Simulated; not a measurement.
# Filling a Woods-Saxon well (radius 1.59 bohr*, depth 55.2 hartree*, edge 0.066 bohr*), 25 to 31 electrons, part 3 of 3

a radial solver, non-relativistic spin-polarised Kohn-Sham, LDA (Slater exchange, Perdew-Wang correlation), spherically averaged shells. Earlier steps stand in the parts before.

## 8. N = 31

Next run: add 1f down. The run's settings:

```ini
kind = woods-saxon
xc = PW
radius = 1.59  # bohr
depth = 55.2  # hartree
edge = 0.066  # bohr
z = 0  # e
electrons = 31
background = 0  # e
configuration = 1s2 1p6 1d10 2s(up 1, down 0) 1f(up 7, down 5)
```

Main fields of the result record, rounded:

```text
{
  "status": "converged",
  "energy_total [hartree]": -1124.93173,
  "energy_kinetic [hartree]": 181.9865,
  "energy_external [hartree]": -1664.201,
  "energy_hartree [hartree]": 389.7507,
  "energy_xc [hartree]": -32.46747,
  "energy_background [hartree]": 0.0,
  "orbitals [level, occupation, hartree, mean radius in bohr]": [
    ["1s up", 1, -27.7167, 1.00363],
    ["1p up", 3, -26.4805, 1.0822],
    ["1d up", 5, -24.5591, 1.13845],
    ["2s up", 1, -21.8873, 0.761857],
    ["1f up", 7, -22.0495, 1.18262],
    ["1s down", 1, -27.6328, 1.00856],
    ["1p down", 3, -26.4123, 1.08326],
    ["1d down", 5, -24.4954, 1.13866],
    ["1f down", 5, -21.9869, 1.18265]
  ],
  "r2_mean [bohr^2]": 1.323638,
  "mag [bohr magneton]": 3,
  "err": 1.6e-10
}
```

Next run: add 2s down. Changed: configuration = 1s2 1p6 1d10 2s2 1f(up 7, down 4).

Result:

```text
{
  "status": "converged",
  "energy_total [hartree]": -1124.57951,
  "energy_kinetic [hartree]": 180.3789,
  "energy_external [hartree]": -1664.223,
  "energy_hartree [hartree]": 391.5519,
  "energy_xc [hartree]": -32.28704,
  "energy_background [hartree]": 0.0,
  "orbitals [level, occupation, hartree, mean radius in bohr]": [
    ["1s up", 1, -27.6109, 1.01742],
    ["1p up", 3, -26.4166, 1.0879],
    ["1d up", 5, -24.5184, 1.1413],
    ["2s up", 1, -21.557, 0.76395],
    ["1f up", 7, -22.0227, 1.18421],
    ["1s down", 1, -27.5446, 1.01527],
    ["1p down", 3, -26.3438, 1.08697],
    ["1d down", 5, -24.4418, 1.14091],
    ["2s down", 1, -21.5248, 0.764553],
    ["1f down", 4, -21.944, 1.1841]
  ],
  "r2_mean [bohr^2]": 1.30773,
  "mag [bohr magneton]": 3,
  "err": 1.8e-10
}
```

Next run: add 1g up. Changed: configuration = 1s2 1p6 1d10 2s(up 1, down 0) 1f(up 7, down 4) 1g(up 1, down 0).

Result:

```text
{
  "status": "converged",
  "energy_total [hartree]": -1121.9784,
  "energy_kinetic [hartree]": 184.9297,
  "energy_external [hartree]": -1663.808,
  "energy_hartree [hartree]": 389.4381,
  "energy_xc [hartree]": -32.53829,
  "energy_background [hartree]": 0.0,
  "orbitals [level, occupation, hartree, mean radius in bohr]": [
    ["1s up", 1, -27.7488, 1.00384],
    ["1p up", 3, -26.5132, 1.08222],
    ["1d up", 5, -24.592, 1.1384],
    ["2s up", 1, -21.9138, 0.761725],
    ["1f up", 7, -22.0822, 1.18254],
    ["1g up", 1, -19.0399, 1.21911],
    ["1s down", 1, -27.6231, 1.00706],
    ["1p down", 3, -26.3981, 1.08247],
    ["1d down", 5, -24.4781, 1.1382],
    ["1f down", 4, -21.9672, 1.18237]
  ],
  "r2_mean [bohr^2]": 1.325762,
  "mag [bohr magneton]": 5,
  "err": 1.5e-10
}
```

Next run: move 2s up to 1f down. Changed: configuration = 1s2 1p6 1d10 1f(up 7, down 6).

Result:

```text
{
  "status": "converged",
  "energy_total [hartree]": -1124.97399,
  "energy_kinetic [hartree]": 183.5502,
  "energy_external [hartree]": -1664.152,
  "energy_hartree [hartree]": 388.2625,
  "energy_xc [hartree]": -32.63434,
  "energy_background [hartree]": 0.0,
  "orbitals [level, occupation, hartree, mean radius in bohr]": [
    ["1s up", 1, -27.7847, 0.995678],
    ["1p up", 3, -26.5243, 1.07804],
    ["1d up", 5, -24.5862, 1.13605],
    ["1f up", 7, -22.0648, 1.18115],
    ["1s down", 1, -27.7636, 0.994896],
    ["1p down", 3, -26.5008, 1.07772],
    ["1d down", 5, -24.5613, 1.13591],
    ["1f down", 6, -22.0393, 1.18111]
  ],
  "r2_mean [bohr^2]": 1.339287,
  "mag [bohr magneton]": 1,
  "err": 3.6e-11
}
```

Next run: move 2s up to 2s down. Changed: configuration = 1s2 1p6 1d10 2s(up 0, down 1) 1f(up 7, down 5).

Result:

```text
{
  "status": "converged",
  "energy_total [hartree]": -1124.91002,
  "energy_kinetic [hartree]": 181.9909,
  "energy_external [hartree]": -1664.2,
  "energy_hartree [hartree]": 389.7456,
  "energy_xc [hartree]": -32.44694,
  "energy_background [hartree]": 0.0,
  "orbitals [level, occupation, hartree, mean radius in bohr]": [
    ["1s up", 1, -27.6769, 1.00999],
    ["1p up", 3, -26.4607, 1.08388],
    ["1d up", 5, -24.5464, 1.13892],
    ["1f up", 7, -22.0392, 1.18273],
    ["1s down", 1, -27.6745, 1.00208],
    ["1p down", 3, -26.4334, 1.08155],
    ["1d down", 5, -24.5093, 1.13818],
    ["2s down", 1, -21.8664, 0.762417],
    ["1f down", 5, -21.9983, 1.18254]
  ],
  "r2_mean [bohr^2]": 1.323674,
  "mag [bohr magneton]": 1,
  "err": 9.4e-11
}
```

Next run: move 1f down to 2s down: the same state as a run above.

Next run: move 1f up to 2s up. Changed: configuration = 1s2 1p6 1d10 2s(up 1, down 0) 1f(up 6, down 6).

Result:

```text
{
  "status": "converged",
  "energy_total [hartree]": -1124.89501,
  "energy_kinetic [hartree]": 181.9874,
  "energy_external [hartree]": -1664.199,
  "energy_hartree [hartree]": 389.7473,
  "energy_xc [hartree]": -32.43118,
  "energy_background [hartree]": 0.0,
  "orbitals [level, occupation, hartree, mean radius in bohr]": [
    ["1s up", 1, -27.696, 1.00287],
    ["1p up", 3, -26.4574, 1.08189],
    ["1d up", 5, -24.5348, 1.13832],
    ["2s up", 1, -21.8771, 0.762125],
    ["1f up", 6, -22.0245, 1.18258],
    ["1s down", 1, -27.6553, 1.00929],
    ["1p down", 3, -26.437, 1.08358],
    ["1d down", 5, -24.5215, 1.1388],
    ["1f down", 6, -22.0136, 1.18269]
  ],
  "r2_mean [bohr^2]": 1.323662,
  "mag [bohr magneton]": 1,
  "err": 1.6e-10
}
```

| candidate | configuration | above the lowest (hartree*) |
| --- | --- | --- |
| add 1f down | 1s2 1p6 1d10 2s(up 1, down 0) 1f(up 7, down 5) | 0.0423 |
| add 2s down | 1s2 1p6 1d10 2s2 1f(up 7, down 4) | 0.394 |
| add 1g up | 1s2 1p6 1d10 2s(up 1, down 0) 1f(up 7, down 4) 1g(up 1, down 0) | 3.00 |
| move 2s up to 1f down | 1s2 1p6 1d10 1f(up 7, down 6) | lowest |
| move 2s up to 2s down | 1s2 1p6 1d10 2s(up 0, down 1) 1f(up 7, down 5) | 0.0640 |
| move 1f down to 2s down | 1s2 1p6 1d10 2s2 1f(up 7, down 4) | 0.394 |
| move 1f up to 2s up | 1s2 1p6 1d10 2s(up 1, down 0) 1f(up 6, down 6) | 0.0790 |

The series goes on from 1s2 1p6 1d10 1f(up 7, down 6).

## 9. Collected

| N | configuration | unpaired | chemical potential (hartree*) | addition energy (hartree*) | rms radius (bohr*) |
| --- | --- | --- | --- | --- | --- |
| 25 | 1s2 1p6 1d10 2s(up 1, down 0) 1f(up 6, down 0) | 7 | -27.01 | 0.747 | 1.13 |
| 26 | 1s2 1p6 1d10 2s(up 1, down 0) 1f(up 7, down 0) | 8 | -26.26 | 0.962 | 1.13 |
| 27 | 1s2 1p6 1d10 2s(up 1, down 0) 1f(up 7, down 1) | 7 | -25.30 | 0.735 | 1.14 |
| 28 | 1s2 1p6 1d10 2s(up 1, down 0) 1f(up 7, down 2) | 6 | -24.57 | 0.736 | 1.14 |
| 29 | 1s2 1p6 1d10 2s(up 1, down 0) 1f(up 7, down 3) | 5 | -23.83 | - | 1.14 |
| 31 | 1s2 1p6 1d10 1f(up 7, down 6) | 1 | - | - | 1.16 |

Chemical potential E(N) - E(N-1); addition energy E(N+1) + E(N-1) - 2E(N).

Density of N = 31:

r (bohr*), 1000 × density and a bar:
```
     0.05     201.82 ##
     0.22     266.98 ##
     0.40     467.39 ####
     0.57     924.22 ########
     0.74    1749.40 ################
     0.92    2790.40 #########################
     1.09    3362.00 ##############################
     1.27    2604.10 #######################
     1.44     941.55 ########
     1.62      96.04 #
     1.79       3.98 
     1.97       0.14 
     2.14       0.01 
     2.31       0.00
```

## 10. Summary of results

The summary covers parts 1 to 3.

| quantity | value |
| --- | --- |
| closed shells at N | none in this range |
| largest addition energy | 0.962 hartree* at N = 26 (of N = 25 to 28) |
| most unpaired electrons | 8 at N = 26 |
| configuration at N = 31 | 1s2 1p6 1d10 1f(up 7, down 6) |

In words: No closed-shell configuration falls in this range; the second difference peaks at N = 26, where a shell is half full. Among the lowest states kept at each count, up to 8 electrons are unpaired (N = 26), since exchange favours parallel spins. Only a few candidates are tried at each count, so a lower state may have been missed.
